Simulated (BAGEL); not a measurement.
# C3H4BCl (SMILES ClBC1C=C1): HF/STO-3G (density fitting with qzvpp-jkfit)

What is the vertical ionisation energy of C3H4BCl at HF/STO-3G (density fitting with qzvpp-jkfit)? 

The results are computed with BAGEL 1.2.2.

2 further runs of the same task are left out: 2 that didn't finish.

## 1. The structure to begin with

C3H4BCl has 9 atoms, charge 0, and is taken as a singlet. SMILES: `ClBC1C=C1`. Geometry: relaxed at GFN2-xTB. This is one conformer, not always the lowest.

Bond lengths: Cl1–B2 1.701 Å, B2–C3 1.540 Å, C3–C4 1.536 Å, C3–C5 1.535 Å, C4–C5 1.285 Å, B2–H6 1.174 Å, C3–H7 1.092 Å, C4–H8 1.060 Å, C5–H9 1.060 Å. Some angles: Cl1–B2–C3 119.7°, B2–C3–C4 120.6°, B2–C3–C5 121.0°, C4–C3–C5 49.4°, C3–C4–C5 65.2°, C3–C5–C4 65.3°, Cl1–B2–H6 118.4°, C3–B2–H6 122.0°, B2–C3–H7 118.1°, C4–C3–H7 114.9°.

## 2. A single-point energy at HF/STO-3G (density fitting with qzvpp-jkfit)

The input, input.json:

```json
{ "bagel": [

{
  "title": "molecule",
  "basis": "sto-3g",
  "df_basis": "qzvpp-jkfit",
  "angstrom": "true",
  "geometry": [
    { "atom": "Cl", "xyz": [       0.540070,       1.293370,      -2.535530 ] },
    { "atom": "B", "xyz": [      -0.156840,       0.945200,      -1.023000 ] },
    { "atom": "C", "xyz": [       0.367480,      -0.245270,      -0.198310 ] },
    { "atom": "C", "xyz": [      -0.566260,      -1.010190,       0.751790 ] },
    { "atom": "C", "xyz": [       0.283750,      -0.243440,       1.334630 ] },
    { "atom": "H", "xyz": [      -1.039200,       1.621410,      -0.646580 ] },
    { "atom": "H", "xyz": [       1.186080,      -0.836520,      -0.612910 ] },
    { "atom": "H", "xyz": [      -1.361990,      -1.710390,       0.743850 ] },
    { "atom": "H", "xyz": [       0.746910,       0.185840,       2.186060 ] }
  ]
},

{ "title": "hf" },

{ "title": "print", "file": "orbitals.molden", "orbitals": "true" }

]}
```

Launch:

```sh
$ BAGEL_NUM_THREADS=1 BAGEL input.json > input.out
```

Log:

```text
* using 1 threads per process

  ===============================================================
  ===============================================================

  *** Geometry ***

  { "atom" : "Cl", "xyz" : [      1.020584,      2.444115,     -4.791457 ] },
  { "atom" : "B", "xyz" : [     -0.296385,      1.786169,     -1.933190 ] },
  { "atom" : "C", "xyz" : [      0.694437,     -0.463493,     -0.374752 ] },
  { "atom" : "C", "xyz" : [     -1.070076,     -1.908982,      1.420677 ] },
  { "atom" : "C", "xyz" : [      0.536210,     -0.460035,      2.522085 ] },
  { "atom" : "H", "xyz" : [     -1.963803,      3.064021,     -1.221859 ] },
  { "atom" : "H", "xyz" : [      2.241366,     -1.580794,     -1.158232 ] },
  { "atom" : "H", "xyz" : [     -2.573788,     -3.232169,      1.405673 ] },
  { "atom" : "H", "xyz" : [      1.411455,      0.351187,      4.131055 ] },

  Number of auxiliary basis functions:      500

  Since a DF basis is specified, we compute 2- and 3-index integrals:
    o Being stored without compression. Storage requirement is 0.004 GB

  Number of basis functions:       33
  Number of electrons      :       44

    * METHOD: MOLECULE                             0.15

  *** RHF ***

  === Nuclear Repulsion ===
   170.2990758592

      * DIIS with orbital gradients will be used.

  === RHF iteration (sto-3g) ===
      0       -593.34534912          0.01007041           0.02
      1       -593.40158982          0.00242643           0.02
      2       -593.40487510          0.00063897           0.02
      3       -593.40512102          0.00009065           0.02
      4       -593.40512524          0.00003194           0.02
      5       -593.40512586          0.00000670           0.02
      6       -593.40512589          0.00000152           0.02
      7       -593.40512590          0.00000061           0.02
      8       -593.40512590          0.00000019           0.02
      9       -593.40512590          0.00000006           0.02
     10       -593.40512590          0.00000002           0.02
     11       -593.40512590          0.00000001           0.02
    * SCF iteration converged.

    * Permanent dipole moment:
           (    0.279169,     0.399211,    -0.954796) a.u.

    * METHOD: HF                                   0.28

    * METHOD: PRINT                                0.00

  ===============================================================
```

It took 0.6 s on 1 thread of Arm Neoverse V2, shared host.

## 3. The doublet cation

The input, job.json:

```json
{ "bagel" : [

{
  "title" : "molecule",
  "basis" : "sto-3g",
  "df_basis" : "qzvpp-jkfit",
  "angstrom" : true,
  "geometry" : [
    { "atom" : "Cl", "xyz" : [       0.540070,       1.293370,      -2.535530 ] },
    { "atom" : "B", "xyz" : [      -0.156840,       0.945200,      -1.023000 ] },
    { "atom" : "C", "xyz" : [       0.367480,      -0.245270,      -0.198310 ] },
    { "atom" : "C", "xyz" : [      -0.566260,      -1.010190,       0.751790 ] },
    { "atom" : "C", "xyz" : [       0.283750,      -0.243440,       1.334630 ] },
    { "atom" : "H", "xyz" : [      -1.039200,       1.621410,      -0.646580 ] },
    { "atom" : "H", "xyz" : [       1.186080,      -0.836520,      -0.612910 ] },
    { "atom" : "H", "xyz" : [      -1.361990,      -1.710390,       0.743850 ] },
    { "atom" : "H", "xyz" : [       0.746910,       0.185840,       2.186060 ] }
  ]
},

{
  "title" : "uhf",
  "charge" : 1,
  "nopen" : 1
},

{
  "title" : "print",
  "file" : "orbitals.molden",
  "orbitals" : true
}

]}
```

Launch:

```sh
$ BAGEL_NUM_THREADS=1 BAGEL job.json > job.out
```

Log:

```text
* using 1 threads per process

  ===============================================================
  ===============================================================

  *** Geometry ***

  { "atom" : "Cl", "xyz" : [      1.020584,      2.444115,     -4.791457 ] },
  { "atom" : "B", "xyz" : [     -0.296385,      1.786169,     -1.933190 ] },
  { "atom" : "C", "xyz" : [      0.694437,     -0.463493,     -0.374752 ] },
  { "atom" : "C", "xyz" : [     -1.070076,     -1.908982,      1.420677 ] },
  { "atom" : "C", "xyz" : [      0.536210,     -0.460035,      2.522085 ] },
  { "atom" : "H", "xyz" : [     -1.963803,      3.064021,     -1.221859 ] },
  { "atom" : "H", "xyz" : [      2.241366,     -1.580794,     -1.158232 ] },
  { "atom" : "H", "xyz" : [     -2.573788,     -3.232169,      1.405673 ] },
  { "atom" : "H", "xyz" : [      1.411455,      0.351187,      4.131055 ] },

  Number of auxiliary basis functions:      500

  Since a DF basis is specified, we compute 2- and 3-index integrals:
    o Being stored without compression. Storage requirement is 0.004 GB

  Number of basis functions:       33
  Number of electrons      :       44

    * METHOD: MOLECULE                             0.15

  *** Open-shell HF ***

  === Nuclear Repulsion ===
   170.2990758592

      * DIIS with orbital gradients will be used.

  === UHF iteration (sto-3g) ===
      0       -593.00578104          0.02824958           0.04
      1       -593.11152799          0.00675237           0.04
      2       -593.11887219          0.00259878           0.04
      3       -593.12051225          0.00160808           0.04
      4       -593.12159779          0.00094767           0.04
      5       -593.12211234          0.00050490           0.04
      6       -593.12227679          0.00013582           0.04
      7       -593.12228656          0.00008323           0.04
      8       -593.12229429          0.00003816           0.04
      9       -593.12229606          0.00001673           0.04
     10       -593.12229638          0.00000644           0.04
     11       -593.12229642          0.00000211           0.04
     12       -593.12229643          0.00000108           0.04
     13       -593.12229643          0.00000073           0.04
     14       -593.12229643          0.00000056           0.04
     15       -593.12229643          0.00000033           0.04
     16       -593.12229643          0.00000012           0.04
     17       -593.12229643          0.00000004           0.04
     18       -593.12229643          0.00000002           0.04
     19       -593.12229643          0.00000001           0.04
     20       -593.12229643          0.00000001           0.04
    * SCF iteration converged.

    * S^2 (UHF) is 0.7580

    * Permanent dipole moment:
           (    0.535937,     1.746311,    -3.139333) a.u.

    * METHOD: UHF                                  0.83

    * METHOD: PRINT                                0.00

  ===============================================================
```

It took 1.1 s on 1 thread of Arm Neoverse V2, shared host.

## 4. Outcome

Level: HF/STO-3G (density fitting with qzvpp-jkfit).

| quantity | value |
| --- | --- |
| singlet C3H4BCl: total energy | -593.40513 Eh |
| singlet C3H4BCl: dipole moment | 2.72 D |
| singlet C3H4BCl: HOMO energy | -8.60 eV |
| singlet C3H4BCl: LUMO energy | 6.09 eV |
| singlet C3H4BCl: HOMO–LUMO gap | 14.69 eV |
| doublet cation: total energy | -593.12230 Eh |
| doublet cation: ⟨S²⟩ | 0.758 |
| vertical ionisation energy (to the doublet cation) | 7.696 eV |

What this shows: Removing an electron at fixed nuclei costs 7.70 eV (177 kcal/mol). The negative HOMO energy of the first species, 8.60 eV, lies 0.90 eV above that difference. In a minimal basis such a difference can be off by several eV, whatever the method.
